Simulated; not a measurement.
# ThRhGe (BaPtSb type): a single-point run

Wanted: a converged single-point run for ThRhGe (BaPtSb type), and a check of what comes out. The structure is shown as the input types it.

Method: DFT LDA, scalar-relativistic, plane waves, PAW.

**1. The system as given**

The structure is hexagonal, space group P-6m2 (No. 187). The conventional cell has a = 4.348 Å, b = 4.348 Å, c = 3.662 Å, α = 90.00°, β = 90.00°, γ = 120.00°. Th (site symmetry -6m2) has 6 Rh at 3.11 Å and 6 Ge at 3.11 Å as nearest neighbours. Rh (site symmetry -6m2) is surrounded by 3 Ge at 2.51 Å. Ge (site symmetry -6m2) has 3 Rh at 2.51 Å as nearest neighbours.

Structure file:

```
CELL_PARAMETERS angstrom
4.34769 0.00000 0.00000
-2.17384 3.76521 0.00000
0.00000 0.00000 3.66207
ATOMIC_POSITIONS crystal
Th 0.00000 0.00000 0.00000
Rh 0.66667 0.33333 0.50000
Ge 0.33333 0.66667 0.50000
```

**2. Running it**

File input.yaml:

```yaml
crystal:
  lattice:
    - [4.347689728419, 0.0, 0.0]
    - [-2.17384486421, 3.765209752584, 0.0]
    - [0.0, 0.0, 3.6620729283]
  atoms:
    - { symbol: Th, position: [0.0, 0.0, 0.0] }
    - { symbol: Rh, position: [0.6666666666667, 0.3333333333333, 0.5] }
    - { symbol: Ge, position: [0.3333333333333, 0.6666666666667, 0.5] }
basis:
  ecutwfc: "80 eV"
  ecutrho_ratio: 4
kpoints:
  mp_grid: { grid: [8, 8, 8] }
hamiltonian:
  xc: lda
scf:
  occupations: { method: gaussian, width: 0.05 }
  max_iter: 80
output:
  forces: true
  stress: true
```

Started as:

```
> dft run input.yaml --threads 4 --pin off --max-ram 4096MiB --backend cpu --events-out ev --progress --plain --runs-dir out
```

What happens when this is run?

This run ends as converged, with warnings (cutoff below recommended). It gives a pressure of -183 GPa, which is large and calls for a look at the input.

The suspect setting: basis.ecutwfc is 80 eV. With so few plane waves the basis is incomplete by a wide margin. The potentials' recommended cutoff is 420 eV.

To check: set basis.ecutwfc to 420.

Cost: the run behind this (3 atoms in its input) took 1.3 s of wall time on 4 threads of Arm Neoverse N1, with a peak memory of 0.32 GiB. The host was shared, so the time is rough. The program was a development build.
